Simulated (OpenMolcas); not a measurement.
**Rh²⁺ among point charges: CASSCF and CASPT2 levels and susceptibility**

Aim: the splitting of the states of Rh²⁺ in the field of 6 point charges, its lowest levels with spin-orbit coupling and its magnetic susceptibility.

Program: OpenMolcas 26.06. Level of theory: state-averaged CASSCF and CASPT2, spin-orbit coupling by RASSI with atomic mean-field integrals. These are calculated values, not measurements, unless marked.

**1. The atom as given**

```
Species                           : Rh²⁺ (rhodium, Z = 45, 43 electrons)
Basis                             : ANO-RCC-VDZP [6s5p3d1f], 43 functions
Scalar Hamiltonian                : DKH2, point nucleus
Inactive shells                   : 1s 2s 2p 3s 3p 3d 4s 4p
Active space                      : 7 electrons in 5 orbitals (4d)
Some configurations of this space : 4d7
Orbitals                          : optimised for each spin and parity, averaged over all roots
```

The outer shells:

4d7
```
4d [↑↓][↑↓][↑ ][↑ ][↑ ]
```

The ion sits among 6 point charges of -1 e arranged as an octahedron (Oh), 1.93 Å from the ion.

The work runs as a chain of OpenMolcas steps in one folder; each step below is one input file. Labels, J, g values, rates, χT and fits are worked out afterwards by a script from the matrices that RASSI stores. The input lists half of the charges; inversion (Group=XYZ) makes the rest.

**2. GATEWAY and SEWARD: basis and integrals**

a.inp reads:

```
&GATEWAY
Coord
1

Rh 0.0 0.0 0.0
Basis=ANO-RCC-VDZP
Group=XYZ
NoMove
AngMom=0.0 0.0 0.0
AMFI
XField
3 Angstrom 0
1.930000 0.000000 0.000000 -1.000000
0.000000 1.930000 0.000000 -1.000000
0.000000 0.000000 1.930000 -1.000000
&SEWARD
```

On the command line:

```bash
OMP_NUM_THREADS=1 MOLCAS_MEM=1689 MOLCAS_PROJECT=a pymolcas a.inp > a.log
```

Standard output:

```text
Basis set label: RH.ANO-RCC...6S5P3D1F.

      Electronic valence basis set:
      ------------------
      Associated Effective Charge  45.000000 au
      Associated Actual Charge     45.000000 au
      Nuclear Model: Point charge

      Shell  nPrim  nBasis  Cartesian Spherical Contaminant
         s      21       6        X
         p      18       5        X
         d      13       3                 X
         f       6       1                 X
                  Relativistic Douglas-Kroll-Hess integrals:
                    - DKH order of Hamiltonian: 2
                    - DKH order of Properties : 0
                  Atomic mean-field integrals
```

**3. Reference wave functions, quartets of even parity, 10 roots**

a.inp reads:

```
&RASSCF
FileOrb=start.orb
Symmetry=1
Spin=4
nActEl=7 0 0
Inactive=9 9
Ras2=5 0
CIRoot=10 10 1
SDav=10
CIMx=300
Iter=120 100
PrWF=0.3
OrbListing=Nothing
MaxOrb=0
>>> COPY $Project.JobIph JOB001
```

start.orb holds the contracted functions of the basis, ordered by shell, or the orbitals of the step before.

Standard output:

```text
Wave function specifications:
      -----------------------------

      Number of closed shell electrons          36
      Number of electrons in active shells       7
      Max number of holes in RAS1 space          0
      Max nr of electrons in RAS3 space          0
      Number of inactive orbitals               18
      Number of active orbitals                  5
      Number of secondary orbitals              20
      Spin quantum number                      1.5
      State symmetry                             1
Orbital specifications:
      -----------------------

      Symmetry species                           1   2
                                                ag  au
      Frozen orbitals                            0   0
      Inactive orbitals                          9   9
      Active orbitals                            5   0
      RAS1 orbitals                              0   0
      RAS2 orbitals                              5   0
      RAS3 orbitals                              0   0
      Secondary orbitals                         7  13
      Deleted orbitals                           0   0
      Number of basis functions                 21  22
      Number of CSFs                            10
      Number of root(s) required                10
      Iter CI   SX   CI       RASSCF       Energy    max ROT     max BLB   max BLB  Level Ln srch  Step   QN
          iter iter root      energy       change     param      element    value   shift minimum  type update
 Nr of preliminary CI iterations:   1
      Total energies have been shifted. Add                -4000.00 au
        1   1    6    0  -782.81443928    0.00E+00   1.13E-01*  12  19 1  2.55E-01*  0.10   0.00    SX    NO
        2   1    6    0  -782.88346640   -6.90E-02*  3.95E-02    8  14 2  1.29E-01*  0.24   0.00    SX    NO
        3   1    6    0  -782.89611958   -1.27E-02*  1.86E-02    7  13 2 -4.51E-02*  0.17   0.00    SX    NO
        4   1    5    0  -782.89833173   -2.21E-03*  8.75E-03    8  14 2  2.38E-02*  0.20   0.00    SX    NO
        5   1    5    0  -782.89886314   -5.31E-04*  2.62E-03    9  15 2 -1.11E-02*  0.18   0.68    QN   YES
        6   1    4    0  -782.89901527   -1.52E-04*  1.69E-04   14  21 1  3.81E-04*  0.19   1.01    QN   YES
        7   1    3    0  -782.89901548   -2.16E-07*  7.20E-05   14  21 1  9.92E-05   0.19   1.43    LS   YES
        8   1    4    0  -782.89901550   -2.12E-08*  1.51E-05    4  17 1  4.09E-05   0.19   1.00    QN   YES
        9   1    3    0  -782.89901551   -2.84E-09   8.78E-07   10  17 1 -1.99E-06   0.19   1.05    QN   YES
      Convergence after  9 iterations
       10   1    3    0  -782.89901551   -1.00E-11   8.78E-07    9  12 2  3.37E-07   0.19   1.05    QN   YES
      Natural orbitals and occupation numbers for root  1
      sym 1:   1.914144   1.085856   1.000000   1.914144   1.085856
      Natural orbitals and occupation numbers for root  2
      sym 1:   1.910236   1.910236   1.089764   1.089764   1.000000
      Natural orbitals and occupation numbers for root  3
      sym 1:   1.085836   1.914164   1.000000   1.914164   1.085836
::    RASSCF root number  1 Total energy:  -4782.93853415
::    RASSCF root number  2 Total energy:  -4782.93853415
::    RASSCF root number  3 Total energy:  -4782.93853415
::    RASSCF root number  4 Total energy:  -4782.91077489
::    RASSCF root number  5 Total energy:  -4782.91077489
::    RASSCF root number  6 Total energy:  -4782.91077489
::    RASSCF root number  7 Total energy:  -4782.87815148
::    RASSCF root number  8 Total energy:  -4782.85469216
::    RASSCF root number  9 Total energy:  -4782.85469216
::    RASSCF root number 10 Total energy:  -4782.85469216
```

**4. Reference wave functions, doublets of even parity, 40 roots**

a.inp reads:

```
&RASSCF
FileOrb=start.orb
Symmetry=1
Spin=2
nActEl=7 0 0
Inactive=9 9
Ras2=5 0
CIRoot=40 40 1
SDav=40
CIMx=300
Iter=120 100
PrWF=0.3
OrbListing=Nothing
MaxOrb=0
>>> COPY $Project.JobIph JOB002
```

On the command line:

```bash
OMP_NUM_THREADS=1 MOLCAS_MEM=1689 MOLCAS_PROJECT=a pymolcas a.inp > a.log
```

Standard output:

```text
Wave function specifications:
      -----------------------------

      Number of closed shell electrons          36
      Number of electrons in active shells       7
      Max number of holes in RAS1 space          0
      Max nr of electrons in RAS3 space          0
      Number of inactive orbitals               18
      Number of active orbitals                  5
      Number of secondary orbitals              20
      Spin quantum number                      0.5
      State symmetry                             1
Orbital specifications:
      -----------------------

      Symmetry species                           1   2
                                                ag  au
      Frozen orbitals                            0   0
      Inactive orbitals                          9   9
      Active orbitals                            5   0
      RAS1 orbitals                              0   0
      RAS2 orbitals                              5   0
      RAS3 orbitals                              0   0
      Secondary orbitals                         7  13
      Deleted orbitals                           0   0
      Number of basis functions                 21  22
      Number of CSFs                            40
      Number of root(s) required                40
      Iter CI   SX   CI       RASSCF       Energy    max ROT     max BLB   max BLB  Level Ln srch  Step   QN
          iter iter root      energy       change     param      element    value   shift minimum  type update
 Nr of preliminary CI iterations:   1
      Total energies have been shifted. Add                -4000.00 au
        1   1    4    0  -782.80780835    0.00E+00  -4.70E-03   13  20 1 -9.40E-03*  0.19   0.00    SX    NO
        2   1    5    0  -782.80798861   -1.80E-04*  1.39E-03    7  13 2 -6.50E-03*  0.18   0.00    SX    NO
        3   1    5    0  -782.80801283   -2.42E-05*  8.60E-04    7  13 2  1.91E-03*  0.18   0.00    SX    NO
        4   1    5    0  -782.80801794   -5.11E-06*  3.84E-04    7  13 2 -1.19E-03*  0.18   0.00    SX    NO
        5   1    5    0  -782.80801913   -1.19E-06*  1.31E-04    7  13 2  5.31E-04*  0.18   0.67    QN   YES
        6   1    3    0  -782.80801950   -3.74E-07*  1.44E-06    7  10 2  7.75E-06   0.18   1.00    QN   YES
        7   1    3    0  -782.80801950   -1.02E-10   3.80E-07    7  10 2  1.87E-06   0.18   1.22    QN   YES
      Convergence after  7 iterations
        8   1    3    0  -782.80801950   -1.82E-12   3.80E-07    7  13 2  1.65E-08   0.18   1.22    QN   YES
      Natural orbitals and occupation numbers for root  1
      sym 1:   0.149229   1.959428   1.011956   1.926155   1.953232
      Natural orbitals and occupation numbers for root  2
      sym 1:   1.011956   1.933115   0.149229   1.966389   1.939311
      Natural orbitals and occupation numbers for root  3
      sym 1:   1.809641   1.011300   1.049081   1.953855   1.176123
::    RASSCF root number  1 Total energy:  -4782.89031267
::    RASSCF root number  2 Total energy:  -4782.89031267
::    RASSCF root number  3 Total energy:  -4782.86852069
::    RASSCF root number  4 Total energy:  -4782.86852069
::    RASSCF root number  5 Total energy:  -4782.86852069
::    RASSCF root number  6 Total energy:  -4782.86601341
::    RASSCF root number  7 Total energy:  -4782.86601341
::    RASSCF root number  8 Total energy:  -4782.86601341
::    RASSCF root number  9 Total energy:  -4782.84801805
::    RASSCF root number 10 Total energy:  -4782.84738706
::    RASSCF root number 11 Total energy:  -4782.84738706
::    RASSCF root number 12 Total energy:  -4782.84738706
::    RASSCF root number 13 Total energy:  -4782.83426946
::    RASSCF root number 14 Total energy:  -4782.83426946
::    RASSCF root number 15 Total energy:  -4782.83426946
::    RASSCF root number 16 Total energy:  -4782.83220305
::    RASSCF root number 17 Total energy:  -4782.83220305
::    RASSCF root number 18 Total energy:  -4782.83220305
::    RASSCF root number 19 Total energy:  -4782.82471104
::    RASSCF root number 20 Total energy:  -4782.82471104
::    RASSCF root number 21 Total energy:  -4782.81228906
::    RASSCF root number 22 Total energy:  -4782.81228906
::    RASSCF root number 23 Total energy:  -4782.81228906
::    RASSCF root number 24 Total energy:  -4782.80846751
::    RASSCF root number 25 Total energy:  -4782.80846751
::    RASSCF root number 26 Total energy:  -4782.80846751
::    RASSCF root number 27 Total energy:  -4782.80700032
::    RASSCF root number 28 Total energy:  -4782.80700032
::    RASSCF root number 29 Total energy:  -4782.77499761
::    RASSCF root number 30 Total energy:  -4782.77499761
```

**5. RASSI: spin-orbit coupling between the states**

a.inp reads:

```
&RASSI
NrOfJobIphs=2 10 40
1 2 3 4 5 6 7 8 9 10
1 2 3 4 5 6 7 8 9 10 11 12 13 14 15 16 17 18 19 20 21 22 23 24 25 26 27
28 29 30 31 32 33 34 35 36 37 38 39 40
IphNames
JOB001
JOB002
EJob
SpinOrbit
DIPRint=1.0
SOCoupling=1000.0
Subsets=2
Property=9
'ANGMOM' 1 'ANGMOM' 2 'ANGMOM' 3 'MLTPL  1' 1 'MLTPL  1' 2 'MLTPL  1' 3
'AMFI' 1 'AMFI' 2 'AMFI' 3
SOProperty=3
'ANGMOM' 1 'ANGMOM' 2 'ANGMOM' 3
```

On the command line:

```bash
OMP_NUM_THREADS=1 MOLCAS_MEM=1689 MOLCAS_PROJECT=a pymolcas a.inp > a.log
```

Standard output:

```text
SPIN-FREE ENERGIES:
  (Shifted by EMIN (a.u.) =      -4782.9385341505)

 SF State       Relative EMIN(au)   Rel lowest level(eV)    D:o, cm**(-1)      L_eff

     1             0.0000000000        0.0000000000              0.0000         3.0
     2             0.0000000000        0.0000000000              0.0000         3.0
     3             0.0000000000        0.0000000000              0.0000         3.0
     4             0.0277592643        0.7553680634           6092.4543         3.0
     5             0.0277592643        0.7553680634           6092.4543         3.0
     6             0.0277592643        0.7553680634           6092.4543         3.0
    11             0.0482214808        1.3121733381          10583.3917         4.0
    12             0.0482214808        1.3121733381          10583.3917         4.0
     7             0.0603826698        1.6430961494          13252.4642         3.0
    13             0.0700134618        1.9051633518          15366.1787         4.4
    14             0.0700134618        1.9051633518          15366.1787         4.4
    15             0.0700134618        1.9051633518          15366.1787         4.4
    16             0.0725207374        1.9733897967          15916.4621         3.8
    17             0.0725207374        1.9733897967          15916.4621         3.8
    18             0.0725207374        1.9733897967          15916.4621         3.8
    10             0.0838419927        2.2814568463          18401.1904         1.1
     9             0.0838419927        2.2814568463          18401.1904         1.1
     8             0.0838419927        2.2814568463          18401.1904         1.1
    19             0.0905161043        2.4630686756          19865.9886         4.0
    20             0.0911470911        2.4802387017          20004.4742         2.8
    21             0.0911470911        2.4802387017          20004.4742         2.8
    22             0.0911470911        2.4802387017          20004.4742         2.8
    23             0.1042646868        2.8371866651          22883.4537         4.4
    24             0.1042646868        2.8371866651          22883.4537         4.4
    25             0.1042646868        2.8371866651          22883.4537         4.4
    26             0.1063311029        2.8934167117          23336.9796         4.6
    27             0.1063311029        2.8934167117          23336.9796         4.6
    28             0.1063311029        2.8934167117          23336.9796         4.6
    29             0.1138231095        3.0972845960          24981.2850         4.1
    30             0.1138231095        3.0972845960          24981.2850         4.1
    31             0.1262450916        3.4353039497          27707.5949         3.1
    32             0.1262450916        3.4353039497          27707.5949         3.1
    33             0.1262450916        3.4353039497          27707.5949         3.1
    34             0.1300666442        3.5392936934          28546.3288         4.3
    35             0.1300666442        3.5392936934          28546.3288         4.3
    36             0.1300666442        3.5392936934          28546.3288         4.3
    37             0.1315338343        3.5792179706          28868.3398         3.4
    38             0.1315338343        3.5792179706          28868.3398         3.4
    39             0.1635365450        4.4500560912          35892.1229         3.0
    40             0.1635365450        4.4500560912          35892.1229         3.0
Eigenvalues of complex Hamiltonian:
   -----------------------------------
  (Shifted by EMIN (a.u.) =      -4782.9385341505)

 SO State       Relative EMIN(au)   Rel lowest level(eV)    D:o, cm**(-1)     J-value

     1            -0.0082578743        0.0000000000              0.0000         3.5
     2            -0.0082578743        0.0000000000              0.0000         3.5
     3            -0.0049952928        0.0887793668            716.0539         3.6
     4            -0.0049952928        0.0887793668            716.0539         3.0
     5            -0.0049952928        0.0887793668            716.0539         3.5
     6            -0.0049952928        0.0887793668            716.0539         2.9
     7             0.0003970410        0.2355122428           1899.5343         2.6
     8             0.0003970410        0.2355122428           1899.5343         2.7
     9             0.0003970410        0.2355122428           1899.5343         2.9
    10             0.0003970410        0.2355122428           1899.5343         2.9
    11             0.0033676185        0.3163457746           2551.5007         2.4
    12             0.0033676185        0.3163457746           2551.5007         2.4
    13             0.0259901103        0.9319351384           7516.5638         3.0
    14             0.0259901103        0.9319351384           7516.5638         2.9
    15             0.0259901103        0.9319351384           7516.5638         2.7
    16             0.0259901103        0.9319351384           7516.5638         2.7
    17             0.0260886304        0.9346160068           7538.1865         2.9
    18             0.0260886304        0.9346160068           7538.1865         2.9
    19             0.0277939999        0.9810214745           7912.4718         2.4
    20             0.0277939999        0.9810214745           7912.4718         2.4
    21             0.0277939999        0.9810214745           7912.4718         2.4
    22             0.0277939999        0.9810214745           7912.4718         2.4
    23             0.0297122882        1.0332207592           8333.4874         2.4
    24             0.0297122882        1.0332207592           8333.4874         2.4
    25             0.0473222721        1.5124128332          12198.4322         3.4
    26             0.0473222721        1.5124128332          12198.4322         3.4
    27             0.0473222721        1.5124128332          12198.4322         3.2
    28             0.0473222721        1.5124128332          12198.4322         3.2
    29             0.0605535692        1.8724547685          15102.3662         2.4
    30             0.0605535692        1.8724547685          15102.3662         2.4
    31             0.0605535692        1.8724547685          15102.3662         2.4
    32             0.0605535692        1.8724547685          15102.3662         2.4
    33             0.0664526410        2.0329766895          16397.0628         3.9
    34             0.0664526410        2.0329766895          16397.0628         3.9
    35             0.0664526410        2.0329766895          16397.0628         3.4
    36             0.0664526410        2.0329766895          16397.0628         3.4
    37             0.0722328887        2.1902652421          17665.6805         3.7
    38             0.0722328887        2.1902652421          17665.6805         3.7
    39             0.0727804188        2.2051642954          17785.8495         2.6
    40             0.0727804188        2.2051642954          17785.8495         2.6
    41             0.0727804188        2.2051642954          17785.8495         2.8
Weights of the five most important spin-orbit-free states for each spin-orbit state.

 SO State  Total energy (au)           Spin-free states, spin, and weights
 -------------------------------------------------------------------------------------------------------
    1        -0.008258       2 1.5  0.3264    1 1.5  0.3264    3 1.5  0.3264   19 0.5  0.0062    5 1.5  0.0036
    2        -0.008258       2 1.5  0.3264    1 1.5  0.3264    3 1.5  0.3264   19 0.5  0.0062    5 1.5  0.0036
    3        -0.004995       3 1.5  0.4366    2 1.5  0.3605    1 1.5  0.1443    4 1.5  0.0187    5 1.5  0.0150
    4        -0.004995       2 1.5  0.4905    3 1.5  0.2259    1 1.5  0.2251    5 1.5  0.0189    6 1.5  0.0135
    5        -0.004995       1 1.5  0.4056    3 1.5  0.3983    2 1.5  0.1376    4 1.5  0.0176    6 1.5  0.0161
    6        -0.004995       1 1.5  0.4803    2 1.5  0.2667    3 1.5  0.1945    6 1.5  0.0188    5 1.5  0.0147
    7         0.000397       3 1.5  0.4471    1 1.5  0.2402    2 1.5  0.2124    5 1.5  0.0311    6 1.5  0.0295
    8         0.000397       3 1.5  0.4437    1 1.5  0.2606    2 1.5  0.1954    5 1.5  0.0319    6 1.5  0.0285
    9         0.000397       2 1.5  0.4044    1 1.5  0.3392    3 1.5  0.1561    4 1.5  0.0354    6 1.5  0.0215
   10         0.000397       2 1.5  0.3874    1 1.5  0.3596    3 1.5  0.1527    4 1.5  0.0357    6 1.5  0.0205
   11         0.003368       3 1.5  0.3274    1 1.5  0.3274    2 1.5  0.3274    6 1.5  0.0047    5 1.5  0.0047
   12         0.003368       2 1.5  0.3274    1 1.5  0.3274    3 1.5  0.3274    6 1.5  0.0047    4 1.5  0.0047
```

Time for these steps: 10 s (1 thread, shared host).

Spin-free states, with their symmetry labels:

```tsv
state	degeneracy	E (cm-1)	free-ion L (%)
4T1	3	0	F (97)
4T2	3	6092	F (100)
2E	2	10583	G (53)
4A2	1	13252	F (100)
2T1	3	15366	G (63)
2T2	3	15916	G (79)
4T1	3	18401	P (97)
2A1	1	19866	G (100)
2T1	3	20004	P (67)
2T2	3	22883	H (66)
2T1	3	23337	H (73)
2E	2	24981	H (59)
2T2	3	27708	D (70)
2T1	3	28546	H (60)
2E	2	28868	G (44)
2T2	3	35892	F (95)
2T1	3	37241	F (87)
2A2	1	37552	F (100)
2E	2	55336	D (99)
2T2	3	56049	D (94)
```

With spin-orbit coupling:

```csv
E (cm-1),Degeneracy,Label,2S+1,g
0.0,2,Γ6,4,4.68 4.68 4.68
716.1,4,Γ8,4,
1900,4,Γ8,4,
2552,2,Γ7,4,0.47 0.47 0.47
7517,4,Γ8,4,
7538,2,Γ6,4,2.71 2.71 2.71
7912,4,Γ8,4,
8333,2,Γ7,4,2.40 2.40 2.40
12198,4,Γ8,2,
15102,4,Γ8,4,
16397,4,Γ8,2,
17666,2,Γ6,2,0.99 0.99 0.99
17786,4,Γ8,2,
18269,2,Γ7,2,0.37 0.37 0.37
18934,4,Γ8,4,
19486,4,Γ8,4,
19562,2,Γ7,4,1.83 1.83 1.83
20326,2,Γ6,4,2.11 2.11 2.11
21172,2,Γ6,2,2.10 2.10 2.10
22666,4,Γ8,2,
23869,2,Γ6,2,1.73 1.73 1.73
24397,2,Γ7,2,2.21 2.21 2.21
24895,4,Γ8,2,
25061,2,Γ6,2,2.51 2.51 2.51
```

Principal g values are given for doublets only; a zero marks a field direction without first-order Zeeman splitting.

Powder χT (cm³ K/mol): 2.07 at 2 K, 2.09 at 5 K, 2.11 at 10 K, 2.17 at 20 K, 2.33 at 50 K, 2.60 at 100 K, 2.87 at 150 K, 3.12 at 200 K, 3.34 at 250 K, 3.51 at 300 K.

A ligand-field fit to the states below 45000 cm-1 gives 10Dq = 6693 cm-1, B = 882 cm-1 and C = 3513 cm-1 (C/B = 3.98), with a deviation of 169 cm-1.

Orbitals of the lowest block (energies include the constant potential of the surroundings):

```tsv
shell	space	energy (hartree)	mean occupation	⟨r²⟩ (bohr²)
1s	inactive	-856.5850	2.000	0.00140
2s	inactive	-126.4747	2.000	0.0236
2p	inactive	-113.0830	6.000	0.0187
3s	inactive	-23.2000	2.000	0.173
3p	inactive	-18.6692	6.000	0.175
3d	inactive	-11.4061	10.000	0.163
4s	inactive	-2.8705	2.000	1.10
4p	inactive	-1.4904	6.000	1.34
4d	RAS2		7.000	2.61
```

(Continued in part 2 of 2.)

Cost: of two timed runs behind this, the shorter took 3.3 s of wall time and the longer 10 s, on one thread (processor not recorded).
